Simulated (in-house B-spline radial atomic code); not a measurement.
# Am⁹⁺: excited configurations in jj coupling

How much energy does it take to promote electrons of Am⁹⁺ to other shells? Each configuration is solved by itself and compared with the reference.

Method: Dirac-Hartree-Fock, average of configuration, Fermi nucleus, basis-set limit. Code: in-house B-spline radial atomic code version 1.

## 1. The atom as given

- element: americium (Z = 95)
- charge: +9
- electrons: 86
- configuration: 1s2 2s2 2p6 3s2 3p6 3d10 4s2 4p6 4d10 4f14 5s2 5p6 5d10 5f-3 6s2 6p-2 6p+1
- Hamiltonian: Dirac-Coulomb
- nucleus: Fermi, rms radius 5.905 fm

In configurations, a minus sign after the shell means j = l − 1/2 and a plus sign j = l + 1/2; the count of electrons follows.

Settings of the run:

```ini
Z = 95
electrons = 86.0
configuration = 1s2 2s2 2p6 3s2 3p6 3d10 4s2 4p6 4d10 4f14 5s2 5p6 5d10 5f-3 6s2 6p-2 6p+1
hamiltonian = dirac
method = hf
spin_polarised = False
nucleus = fermi
rms_radius = 5.9048
mass_number = 243
atomic_mass = 243.061379889
speed_of_light = 137.035999084
```

This reference run was done before. Its total energy is -30463.179060 hartree, and its levels are (the highest eight at most):

| orbital | occupation | energy (eV) | <r> (bohr) |
| --- | --- | --- | --- |
| 5p1/2 | 2 | -448.19 | 0.6509 |
| 5p3/2 | 4 | -375.97 | 0.7244 |
| 5d3/2 | 4 | -266.80 | 0.7969 |
| 5d5/2 | 6 | -251.41 | 0.8180 |
| 6s1/2 | 2 | -177.57 | 1.284 |
| 6p1/2 | 2 | -153.28 | 1.372 |
| 6p3/2 | 1 | -136.53 | 1.518 |
| 5f5/2 | 3 | -135.91 | 1.041 |

## 2. 1s2 2s2 2p6 3s2 3p6 3d10 4s2 4p6 4d10 4f-5 4f+8 5s2 5p6 5d10 5f-3 6s2 6p-1 6p+2 10f+1

Settings of the run:

```ini
Z = 95
electrons = 86.0
configuration = 1s2 2s2 2p6 3s2 3p6 3d10 4s2 4p6 4d10 4f-5 4f+8 5s2 5p6 5d10 5f-3 6s2 6p-1 6p+2 10f+1
hamiltonian = dirac
method = hf
spin_polarised = False
nucleus = fermi
rms_radius = 5.9048
mass_number = 243
atomic_mass = 243.061379889
speed_of_light = 137.035999084
```

Results of the run (chosen fields of its result record, rounded):

```text
status: converged
iterations: 10
energy [hartree]: {"total": -30440.8680318, "kinetic": 37881.0994354, "nuclear": -78591.684409, "coulomb": 10753.3261166, "exact_exchange": -483.609174846}
breit [hartree]: {"gaunt": 47.27917, "retardation": -4.969482, "frequency_dependence": -1.17655}
qed [hartree]: {"self_energy": 39.01514, "uehling": -10.21905, "wichmann_kroll": 0.564142}
total_with_corrections [hartree]: -30370.3361378
orbitals [hartree, bohr; first row names the columns]:
  - ["name", "occ", "eps", "<r>"]
  - ["1s1/2", 2.0, -4633.8351, 0.013016]
  - ["2s1/2", 2.0, -888.88733, 0.053776]
  - ["2p1/2", 2.0, -857.39612, 0.043398]
  - ["2p3/2", 4.0, -692.07966, 0.054008]
  - ["3s1/2", 2.0, -235.1422, 0.14006]
  - ["3p1/2", 2.0, -220.79388, 0.13144]
  - ["3p3/2", 4.0, -182.01838, 0.15039]
  - ["3d3/2", 4.0, -159.57058, 0.1296]
  - ["3d5/2", 6.0, -151.95238, 0.13519]
  - ["4s1/2", 2.0, -67.622995, 0.30275]
  - ["4p1/2", 2.0, -61.005052, 0.30061]
  - ["4p3/2", 4.0, -50.569949, 0.33603]
  - ["4d3/2", 4.0, -40.02572, 0.33136]
  - ["4d5/2", 6.0, -38.216087, 0.34172]
  - ["4f5/2", 5.0, -24.494843, 0.32648]
  - ["4f7/2", 8.0, -23.983543, 0.33224]
  - ["5s1/2", 2.0, -20.2926, 0.62205]
  - ["5p1/2", 2.0, -17.576462, 0.64447]
  - ["5p3/2", 4.0, -14.865611, 0.71405]
  - ["5d3/2", 4.0, -10.77084, 0.77933]
  - ["5d5/2", 6.0, -10.197209, 0.80102]
  - ["5f5/2", 3.0, -5.7953372, 0.98832]
  - ["6s1/2", 2.0, -7.1824815, 1.2527]
  - ["6p1/2", 1.0, -6.2953992, 1.3291]
  - ["6p3/2", 2.0, -5.585179, 1.4672]
  - ["10f7/2", 1.0, -0.69128111, 10.292]
sum_r [bohr^k]: {"-1": 827.4748, "1": 46.46597, "2": 147.727}
energy_minus_base [hartree]: 22.3110286
energy_minus_base_with_corrections [hartree]: 22.310745
```

It took 1.3 s on 1 thread, shared host.

energy_minus_base is the energy less that of the reference run.

## 3. Run with 1s2 2s2 2p6 3s2 3p6 3d10 4s2 4p6 4d10 4f-6 4f+7 5s2 5p6 5d10 5f-3 6s2 6p+3 6f+1

Settings of the run:

```ini
Z = 95
electrons = 86.0
configuration = 1s2 2s2 2p6 3s2 3p6 3d10 4s2 4p6 4d10 4f-6 4f+7 5s2 5p6 5d10 5f-3 6s2 6p+3 6f+1
hamiltonian = dirac
method = hf
spin_polarised = False
nucleus = fermi
rms_radius = 5.9048
mass_number = 243
atomic_mass = 243.061379889
speed_of_light = 137.035999084
```

Result record:

```text
status: converged
iterations: 10
energy [hartree]: {"total": -30442.568652, "kinetic": 37881.6287727, "nuclear": -78619.8476334, "coulomb": 10779.7242459, "exact_exchange": -484.074037276}
breit [hartree]: {"gaunt": 47.28574, "retardation": -4.96937, "frequency_dependence": -1.177498}
qed [hartree]: {"self_energy": 39.01255, "uehling": -10.21841, "wichmann_kroll": 0.5641023}
total_with_corrections [hartree]: -30372.0330129
orbitals [hartree, bohr; first row names the columns]:
  - ["name", "occ", "eps", "<r>"]
  - ["1s1/2", 2.0, -4633.5261, 0.013016]
  - ["2s1/2", 2.0, -888.56057, 0.053776]
  - ["2p1/2", 2.0, -857.06705, 0.043398]
  - ["2p3/2", 4.0, -691.75325, 0.054007]
  - ["3s1/2", 2.0, -234.81617, 0.14006]
  - ["3p1/2", 2.0, -220.50386, 0.13147]
  - ["3p3/2", 4.0, -181.66885, 0.15038]
  - ["3d3/2", 4.0, -159.32487, 0.12967]
  - ["3d5/2", 6.0, -151.56829, 0.13515]
  - ["4s1/2", 2.0, -67.318147, 0.30277]
  - ["4p1/2", 2.0, -60.767024, 0.30066]
  - ["4p3/2", 4.0, -50.237755, 0.33607]
  - ["4d3/2", 4.0, -39.85723, 0.33124]
  - ["4d5/2", 6.0, -37.826908, 0.34191]
  - ["4f5/2", 6.0, -24.235375, 0.32708]
  - ["4f7/2", 7.0, -23.647358, 0.33243]
  - ["5s1/2", 2.0, -20.005248, 0.62215]
  - ["5p1/2", 2.0, -17.280329, 0.64483]
  - ["5p3/2", 4.0, -14.584872, 0.71396]
  - ["5d3/2", 4.0, -10.486558, 0.77792]
  - ["5d5/2", 6.0, -9.9128387, 0.80187]
  - ["5f5/2", 3.0, -5.5176321, 0.9845]
  - ["6s1/2", 2.0, -6.8903214, 1.2568]
  - ["6p3/2", 3.0, -5.2993386, 1.4738]
  - ["6f7/2", 1.0, -2.5523324, 2.4021]
sum_r [bohr^k]: {"-1": 827.7712, "1": 38.73103, "2": 35.98478}
energy_minus_base [hartree]: 20.6104085
energy_minus_base_with_corrections [hartree]: 20.6138698
```

It took 1 s on 1 thread, shared host.

## 4. Run with 1s2 2s2 2p6 3s2 3p6 3d10 4s2 4p6 4d10 4f-5 4f+8 5s2 5p6 5d10 5f-2 5f+1 6s2 6p+3 9g-1

Settings of the run:

```ini
Z = 95
electrons = 86.0
configuration = 1s2 2s2 2p6 3s2 3p6 3d10 4s2 4p6 4d10 4f-5 4f+8 5s2 5p6 5d10 5f-2 5f+1 6s2 6p+3 9g-1
hamiltonian = dirac
method = hf
spin_polarised = False
nucleus = fermi
rms_radius = 5.9048
mass_number = 243
atomic_mass = 243.061379889
speed_of_light = 137.035999084
```

Result record:

```text
status: converged
iterations: 10
energy [hartree]: {"total": -30440.0934, "kinetic": 37878.2985649, "nuclear": -78584.4079806, "coulomb": 10749.5678209, "exact_exchange": -483.551805213}
breit [hartree]: {"gaunt": 47.27117, "retardation": -4.96949, "frequency_dependence": -1.177842}
qed [hartree]: {"self_energy": 39.01512, "uehling": -10.21854, "wichmann_kroll": 0.5641097}
total_with_corrections [hartree]: -30369.5703451
orbitals [hartree, bohr; first row names the columns]:
  - ["name", "occ", "eps", "<r>"]
  - ["1s1/2", 2.0, -4633.9018, 0.013016]
  - ["2s1/2", 2.0, -888.94222, 0.053776]
  - ["2p1/2", 2.0, -857.44592, 0.043398]
  - ["2p3/2", 4.0, -692.13649, 0.054007]
  - ["3s1/2", 2.0, -235.19399, 0.14006]
  - ["3p1/2", 2.0, -220.83379, 0.13144]
  - ["3p3/2", 4.0, -182.07538, 0.15039]
  - ["3d3/2", 4.0, -159.61011, 0.1296]
  - ["3d5/2", 6.0, -152.01204, 0.13519]
  - ["4s1/2", 2.0, -67.671362, 0.30273]
  - ["4p1/2", 2.0, -61.041402, 0.30065]
  - ["4p3/2", 4.0, -50.621323, 0.33599]
  - ["4d3/2", 4.0, -40.06648, 0.33133]
  - ["4d5/2", 6.0, -38.266368, 0.34171]
  - ["4f5/2", 5.0, -24.525572, 0.32686]
  - ["4f7/2", 8.0, -24.041728, 0.33216]
  - ["5s1/2", 2.0, -20.336152, 0.62184]
  - ["5p1/2", 2.0, -17.577897, 0.64428]
  - ["5p3/2", 4.0, -14.926186, 0.71357]
  - ["5d3/2", 4.0, -10.74314, 0.77686]
  - ["5d5/2", 6.0, -10.275296, 0.80117]
  - ["5f5/2", 2.0, -5.8022481, 0.98423]
  - ["5f7/2", 1.0, -5.7475884, 0.9988]
  - ["6s1/2", 2.0, -7.1921884, 1.2532]
  - ["6p3/2", 3.0, -5.5933178, 1.4648]
  - ["9g7/2", 1.0, -0.67150305, 10.06]
sum_r [bohr^k]: {"-1": 827.3982, "1": 46.3576, "2": 144.7844}
energy_minus_base [hartree]: 23.0856605
energy_minus_base_with_corrections [hartree]: 23.0765376
```

Wall time 1.3 s (1 thread, shared host).

## 5. 1s2 2s2 2p6 3s2 3p6 3d10 4s2 4p6 4d10 4f14 5s2 5p6 5d-4 5d+5 5f+3 6s2 6p-2 6p+1 9g-1

Settings of the run:

```ini
Z = 95
electrons = 86.0
configuration = 1s2 2s2 2p6 3s2 3p6 3d10 4s2 4p6 4d10 4f14 5s2 5p6 5d-4 5d+5 5f+3 6s2 6p-2 6p+1 9g-1
hamiltonian = dirac
method = hf
spin_polarised = False
nucleus = fermi
rms_radius = 5.9048
mass_number = 243
atomic_mass = 243.061379889
speed_of_light = 137.035999084
```

Result record:

```text
status: converged
iterations: 10
energy [hartree]: {"total": -30454.3465355, "kinetic": 37893.9854212, "nuclear": -78673.7828203, "coulomb": 10811.5333557, "exact_exchange": -486.082492083}
breit [hartree]: {"gaunt": 47.2746, "retardation": -4.965992, "frequency_dependence": -1.174323}
qed [hartree]: {"self_energy": 39.00859, "uehling": -10.21855, "wichmann_kroll": 0.5641186}
total_with_corrections [hartree]: -30383.8195965
orbitals [hartree, bohr; first row names the columns]:
  - ["name", "occ", "eps", "<r>"]
  - ["1s1/2", 2.0, -4632.9601, 0.013016]
  - ["2s1/2", 2.0, -887.94536, 0.053773]
  - ["2p1/2", 2.0, -856.48385, 0.043395]
  - ["2p3/2", 4.0, -691.13011, 0.054004]
  - ["3s1/2", 2.0, -234.1009, 0.14007]
  - ["3p1/2", 2.0, -219.77532, 0.13145]
  - ["3p3/2", 4.0, -180.97884, 0.15042]
  - ["3d3/2", 4.0, -158.57098, 0.12964]
  - ["3d5/2", 6.0, -150.91315, 0.13522]
  - ["4s1/2", 2.0, -66.81522, 0.3035]
  - ["4p1/2", 2.0, -60.252762, 0.3014]
  - ["4p3/2", 4.0, -49.824138, 0.33728]
  - ["4d3/2", 4.0, -39.390139, 0.3328]
  - ["4d5/2", 6.0, -37.470443, 0.34395]
  - ["4f5/2", 6.0, -23.693944, 0.33024]
  - ["4f7/2", 8.0, -23.214045, 0.3352]
  - ["5s1/2", 2.0, -19.956252, 0.62623]
  - ["5p1/2", 2.0, -17.237743, 0.6471]
  - ["5p3/2", 4.0, -14.599056, 0.72092]
  - ["5d3/2", 4.0, -10.420707, 0.78694]
  - ["5d5/2", 5.0, -10.111505, 0.81059]
  - ["5f7/2", 3.0, -5.5648578, 1.0211]
  - ["6s1/2", 2.0, -7.1144486, 1.2596]
  - ["6p1/2", 2.0, -6.1566799, 1.344]
  - ["6p3/2", 1.0, -5.5474617, 1.4753]
  - ["9g7/2", 1.0, -0.66542414, 10.158]
sum_r [bohr^k]: {"-1": 828.3389, "1": 46.06236, "2": 146.2863}
energy_minus_base [hartree]: 8.83252502
energy_minus_base_with_corrections [hartree]: 8.82728621
```

Wall time 1.3 s (1 thread, shared host).

Radial density 4πr²n(r) and radial functions P(r) = rR(r):

| r (bohr) | 4πr²n | 5f7/2 | 6p3/2 | 9g7/2 |
| --- | --- | --- | --- | --- |
| 0.00211 | 65.26 | 0.0000 | 0.0066 | 0.0000 |
| 0.00352 | 104.6 | 0.0000 | 0.0161 | 0.0000 |
| 0.00588 | 141.0 | 0.0000 | 0.0375 | 0.0000 |
| 0.00981 | 148.0 | 0.0001 | 0.0803 | 0.0000 |
| 0.0164 | 131.1 | 0.0010 | 0.1489 | 0.0000 |
| 0.0273 | 158.1 | 0.0057 | 0.2072 | 0.0000 |
| 0.0456 | 181.7 | 0.0296 | 0.1348 | 0.0001 |
| 0.0761 | 151.5 | 0.1211 | -0.1528 | 0.0005 |
| 0.127 | 174.7 | 0.3492 | -0.2472 | 0.0032 |
| 0.212 | 115.2 | 0.5764 | 0.2821 | 0.0151 |
| 0.354 | 104.6 | 0.2417 | 0.1298 | 0.0511 |
| 0.591 | 42.86 | -0.7145 | -0.5934 | 0.1269 |
| 0.986 | 20.64 | -1.0774 | 0.4618 | 0.2142 |
| 1.65 | 4.406 | -0.4832 | 0.9263 | 0.1205 |
| 2.75 | 0.1230 | -0.0517 | 0.1705 | -0.2301 |
| 4.58 | 0.06410 | -0.0005 | 0.0022 | 0.2532 |
| 7.65 | 0.08899 | 0.0000 | 0.0000 | -0.2983 |
| 12.8 | 0.1514 | 0.0000 | 0.0000 | 0.3891 |
| 21.3 | 3.361e-05 | 0.0000 | 0.0000 | 0.0058 |
| 35.6 | 1.696e-10 | 0.0000 | 0.0000 | 0.0000 |

On the record's full grid the radial density has clear maxima near r = 0.0076, 0.046, 0.13, 0.27, 4.6, 7.7, 13 bohr.

## 6. Configuration 1s2 2s2 2p6 3s2 3p6 3d10 4s2 4p6 4d10 4f14 5s2 5p6 5d10 5f-1 5f+1 6s2 6p-2 6p+1 9f-1

Settings of the run:

```ini
Z = 95
electrons = 86.0
configuration = 1s2 2s2 2p6 3s2 3p6 3d10 4s2 4p6 4d10 4f14 5s2 5p6 5d10 5f-1 5f+1 6s2 6p-2 6p+1 9f-1
hamiltonian = dirac
method = hf
spin_polarised = False
nucleus = fermi
rms_radius = 5.9048
mass_number = 243
atomic_mass = 243.061379889
speed_of_light = 137.035999084
```

Result record:

```text
status: converged
iterations: 12
energy [hartree]: {"total": -30459.0333803, "kinetic": 37898.5794344, "nuclear": -78697.4377421, "coulomb": 10827.040485, "exact_exchange": -487.215557648}
breit [hartree]: {"gaunt": 47.28527, "retardation": -4.967615, "frequency_dependence": -1.17439}
qed [hartree]: {"self_energy": 39.00782, "uehling": -10.21826, "wichmann_kroll": 0.5641027}
total_with_corrections [hartree]: -30388.4979531
orbitals [hartree, bohr; first row names the columns]:
  - ["name", "occ", "eps", "<r>"]
  - ["1s1/2", 2.0, -4632.7059, 0.013016]
  - ["2s1/2", 2.0, -887.70151, 0.053774]
  - ["2p1/2", 2.0, -856.23184, 0.043395]
  - ["2p3/2", 4.0, -690.89014, 0.054005]
  - ["3s1/2", 2.0, -233.898, 0.14008]
  - ["3p1/2", 2.0, -219.57588, 0.13146]
  - ["3p3/2", 4.0, -180.77357, 0.15043]
  - ["3d3/2", 4.0, -158.37371, 0.12966]
  - ["3d5/2", 6.0, -150.70071, 0.13522]
  - ["4s1/2", 2.0, -66.631446, 0.30352]
  - ["4p1/2", 2.0, -60.068472, 0.30143]
  - ["4p3/2", 4.0, -49.642628, 0.33731]
  - ["4d3/2", 4.0, -39.207794, 0.33288]
  - ["4d5/2", 6.0, -37.295858, 0.3436]
  - ["4f5/2", 6.0, -23.526474, 0.33029]
  - ["4f7/2", 8.0, -23.016588, 0.33551]
  - ["5s1/2", 2.0, -19.832088, 0.62731]
  - ["5p1/2", 2.0, -17.124517, 0.64872]
  - ["5p3/2", 4.0, -14.50524, 0.72223]
  - ["5d3/2", 4.0, -10.362625, 0.79041]
  - ["5d5/2", 6.0, -9.9315591, 0.81297]
  - ["5f5/2", 1.0, -5.5667603, 1.023]
  - ["5f7/2", 1.0, -5.4954888, 1.0266]
  - ["6s1/2", 2.0, -7.0531418, 1.2637]
  - ["6p1/2", 2.0, -6.1136744, 1.3478]
  - ["6p3/2", 1.0, -5.4913443, 1.4815]
  - ["9f5/2", 1.0, -0.89882481, 7.882]
sum_r [bohr^k]: {"-1": 828.5879, "1": 43.64595, "2": 98.15159}
energy_minus_base [hartree]: 4.14568016
energy_minus_base_with_corrections [hartree]: 4.14892967
```

It took 1.4 s on 1 thread, shared host.

## 7. Energies above the reference

| net move | configuration | energy above the reference (eV) | with Breit, QED, recoil (eV) | largest <r> (bohr) |
| --- | --- | --- | --- | --- |
| 2×5f5/2 → 5f7/2, 9f5/2 | 1s2 2s2 2p6 3s2 3p6 3d10 4s2 4p6 4d10 4f14 5s2 5p6 5d10 5f-1 5f+1 6s2 6p-2 6p+1 9f-1 | 112.81 | 112.90 | 7.88 |
| 5d5/2, 3×5f5/2 → 3×5f7/2, 9g7/2 | 1s2 2s2 2p6 3s2 3p6 3d10 4s2 4p6 4d10 4f14 5s2 5p6 5d-4 5d+5 5f+3 6s2 6p-2 6p+1 9g-1 | 240.35 | 240.20 | 10.2 |
| 4f7/2, 2×6p1/2 → 6f7/2, 2×6p3/2 | 1s2 2s2 2p6 3s2 3p6 3d10 4s2 4p6 4d10 4f-6 4f+7 5s2 5p6 5d10 5f-3 6s2 6p+3 6f+1 | 560.84 | 560.93 | 2.40 |
| 4f5/2, 6p1/2 → 10f7/2, 6p3/2 | 1s2 2s2 2p6 3s2 3p6 3d10 4s2 4p6 4d10 4f-5 4f+8 5s2 5p6 5d10 5f-3 6s2 6p-1 6p+2 10f+1 | 607.11 | 607.11 | 10.3 |
| 4f5/2, 5f5/2, 2×6p1/2 → 5f7/2, 2×6p3/2, 9g7/2 | 1s2 2s2 2p6 3s2 3p6 3d10 4s2 4p6 4d10 4f-5 4f+8 5s2 5p6 5d10 5f-2 5f+1 6s2 6p+3 9g-1 | 628.19 | 627.94 | 10.1 |

**Reading.** The energies run from 112.81 eV (2×5f5/2 → 5f7/2, 9f5/2) to 628.19 eV (4f5/2, 5f5/2, 2×6p1/2 → 5f7/2, 2×6p3/2, 9g7/2). 4 of them lie more than 2 % above the ionisation threshold that Koopmans' theorem gives (135.91 eV), where such states can decay by emitting an electron. Two partly filled shells share a symmetry and can mix in the average, which may lower the energy, for: 2×5f5/2 → 5f7/2, 9f5/2; 4f7/2, 2×6p1/2 → 6f7/2, 2×6p3/2; 4f5/2, 6p1/2 → 10f7/2, 6p3/2; 4f5/2, 5f5/2, 2×6p1/2 → 5f7/2, 2×6p3/2, 9g7/2. These are averages over configurations, without correlation, not spectroscopic levels.
